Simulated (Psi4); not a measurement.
# SiHOF2 (SMILES O[Si](F)F): U-wB97M-V/def2-TZVPD (density fitting, sweep point 3)

Aim: the vertical doublet–quartet gap of SiHOF2 at U-wB97M-V/def2-TZVPD (density fitting, sweep point 3), from 2 runs. Input form: a Python script.

The results are computed with Psi4 1.11.

4 further runs of the same task are left out: 4 set aside as unsound or not needed.

## 1. Starting point

The species is SiHOF2 (5 atoms), meant as a doublet with charge 0. SMILES: `O[Si](F)F`. The coordinates come from a PBE0-D4/def2-TZVP relaxation. This is one conformer, not always the lowest.

Bond lengths: O1–Si2 1.627 Å, Si2–F3 1.584 Å, Si2–F4 1.592 Å, O1–H5 0.959 Å. Angles: O1–Si2–F3 105.6°, O1–Si2–F4 111.0°, F3–Si2–F4 107.4°, Si2–O1–H5 118.5°.

## 2. The energy at U-wB97M-V/def2-TZVPD (density fitting, sweep point 3)

run.py reads:

```python
import psi4

psi4.set_memory('1600 MB')
psi4.set_num_threads(1)
psi4.set_output_file('output.dat', False)

molecule = psi4.geometry("""
0 2
O      0.144800     1.087900    -0.214100
Si    -0.086900    -0.365800     0.478600
F      1.362100    -0.934000     0.772500
F     -0.797000    -1.371300    -0.531000
H     -0.623100     1.583200    -0.506000
units angstrom
symmetry c1
""")

options = {'basis': 'def2-TZVPD', 'reference': 'uks', 'puream': True, 'scf_type': 'df', 'dft_radial_points': 35, 'dft_spherical_points': 110, 'maxiter': 150}
psi4.set_options(options)

result = psi4.energy("WB97M-V")
print(f'WB97M-V energy: {result:.10f} Eh')
```

Started as:

```bash
python run.py
```

output.dat:

```text
[...]
  Running in c1 symmetry.
[...]
  Nuclear repulsion =  177.109287461459019
[...]
  Multiplicity = 2
[...]
  Nalpha       = 21
  Nbeta        = 20
[...]
    Number of basis functions: 172
[...]
   @DF-UKS iter   1:  -564.99772551782303   -6.03936e-01   4.48296e-03 DIIS/ADIIS
[...]
   @DF-UKS iter   9:  -565.19003681571132   -3.60924e-08   5.80130e-07 DIIS
[...]
   @S^2 Observed:                7.510181480E-01
[...]
    Orbital Energies [Eh]
    ---------------------
    Alpha Occupied:
       1A    -66.494436     2A    -24.917854     3A    -24.916771
       4A    -19.374938     5A     -5.521529     6A     -3.837861
       7A     -3.835416     8A     -3.834212     9A     -1.354831
      10A     -1.336411    11A     -1.174500    12A     -0.720615
      13A     -0.655160    14A     -0.625201    15A     -0.597930
      16A     -0.579532    17A     -0.563337    18A     -0.549634
      19A     -0.526496    20A     -0.486508    21A     -0.330812
    Alpha Virtual:
      22A      0.026795    23A      0.055527    24A      0.063442
      25A      0.075413    26A      0.098151    27A      0.103739
[...]
  @DF-UKS Final Energy:  -565.19003681571132
   => Energetics <=
    Nuclear Repulsion Energy =            177.1092874614590187
    One-Electron Energy =               -1136.7489247747043919
    Two-Electron Energy =                 432.3348744098531711
    DFT Exchange-Correlation Energy =     -38.0557585518648196
    Empirical Dispersion Energy =           0.0000000000000000
    VV10 Nonlocal Energy =                  0.1704846395458003
    Total Energy =                       -565.1900368157113235
[...]
 Multipole Moments:
 ------------------------------------------------------------------------------------
     Multipole            Electronic (a.u.)      Nuclear  (a.u.)        Total (a.u.)
 ------------------------------------------------------------------------------------
 L = 1.  Multiply by 2.5417464519 to convert [e a0] to [Debye]
 Dipole X            :          0.3115279           -1.0073125           -0.6957846
 Dipole Y            :         -2.6500506            3.2666125            0.6165619
 Dipole Z            :          0.5982729           -0.5366228            0.0616502
 Magnitude           :                                                    0.9317003
[...]
```

The script printed:

```text
WB97M-V energy: -565.1900368157 Eh
```

Run time: 66 s. Hardware: 1 thread of Intel Xeon Platinum 8259CL at 2.50GHz (Skylake/Cascade Lake), shared host; peak memory 0.68 GiB.

## 3. The quartet, same level

f2hosi.py reads:

```python
import psi4

psi4.set_memory('1600 MB')
psi4.set_num_threads(1)
psi4.set_output_file('psi4.out', False)

geom = psi4.geometry("""
0 4
O      0.144800     1.087900    -0.214100
Si    -0.086900    -0.365800     0.478600
F      1.362100    -0.934000     0.772500
F     -0.797000    -1.371300    -0.531000
H     -0.623100     1.583200    -0.506000
symmetry c1
""")

options = {'reference': 'uks', 'puream': True, 'scf_type': 'df', 'dft_radial_points': 35, 'dft_spherical_points': 110, 'maxiter': 150}
psi4.set_options(options)

result, w = psi4.energy("wb97m-v/def2-TZVPD", molecule=geom, return_wfn=True)
print(f'wb97m-v/def2-TZVPD energy: {result:.10f} Eh')
```

Started as:

```bash
python f2hosi.py
```

psi4.out:

```text
[...]
  Running in c1 symmetry.
[...]
  Nuclear repulsion =  177.109287461459019
[...]
  Multiplicity = 4
[...]
  Nalpha       = 22
  Nbeta        = 19
[...]
    Number of basis functions: 172
[...]
   @DF-UKS iter   1:  -564.76979704903863   -3.76007e-01   2.95238e-03 DIIS/ADIIS
[...]
   @DF-UKS iter  16:  -564.86971127210165   -2.02183e-07   4.02985e-07 DIIS
[...]
   @S^2 Observed:                3.753130452E+00
[...]
    Orbital Energies [Eh]
    ---------------------
    Alpha Occupied:
       1A    -66.558562     2A    -24.966471     3A    -24.963936
       4A    -19.576853     5A     -5.587375     6A     -3.903604
       7A     -3.901361     8A     -3.899927     9A     -1.404173
      10A     -1.382575    11A     -1.358580    12A     -0.849955
      13A     -0.736251    14A     -0.721953    15A     -0.694977
      16A     -0.663227    17A     -0.634634    18A     -0.623709
      19A     -0.606942    20A     -0.590159    21A     -0.393831
      22A     -0.166350
    Alpha Virtual:
      23A      0.027792    24A      0.036728    25A      0.058092
[...]
  @DF-UKS Final Energy:  -564.86971127210165
   => Energetics <=
    Nuclear Repulsion Energy =            177.1092874614590187
    One-Electron Energy =               -1133.4070863389808892
    Two-Electron Energy =                 429.2268102801580199
    DFT Exchange-Correlation Energy =     -37.9687968051810927
    Empirical Dispersion Energy =           0.0000000000000000
    VV10 Nonlocal Energy =                  0.1700741304432043
    Total Energy =                       -564.8697112721017675
[...]
 Multipole Moments:
 ------------------------------------------------------------------------------------
     Multipole            Electronic (a.u.)      Nuclear  (a.u.)        Total (a.u.)
 ------------------------------------------------------------------------------------
 L = 1.  Multiply by 2.5417464519 to convert [e a0] to [Debye]
 Dipole X            :          1.6190549           -1.0073125            0.6117424
 Dipole Y            :         -3.8831839            3.2666125           -0.6165714
 Dipole Z            :          1.2359117           -0.5366228            0.6992889
 Magnitude           :                                                    1.1150758
[...]
```

On the terminal:

```text
wb97m-v/def2-TZVPD energy: -564.8697112721 Eh
```

Wall time 1.9 min (1 thread of Intel Xeon Platinum 8259CL at 2.50GHz (Skylake/Cascade Lake), shared host); peak memory 0.68 GiB.

## 4. Outcome

Level: U-wB97M-V/def2-TZVPD (density fitting, sweep point 3).

| quantity | value |
| --- | --- |
| doublet: total energy | -565.19004 Eh |
| doublet: dipole moment | 2.37 D |
| doublet: HOMO energy (highest over α and β) | -9.00 eV |
| doublet: LUMO energy (lowest over α and β) | -1.41 eV |
| doublet: ⟨S²⟩ | 0.751 |
| quartet: total energy | -564.86971 Eh |
| quartet: dipole moment | 2.83 D |
| quartet: HOMO energy (highest over α and β) | -4.53 eV |
| quartet: ⟨S²⟩ | 3.753 |
| vertical energy of the quartet above the doublet | 8.717 eV |

**Reading.** At this shape the quartet lies 8.72 eV (841 kJ/mol) above the doublet.
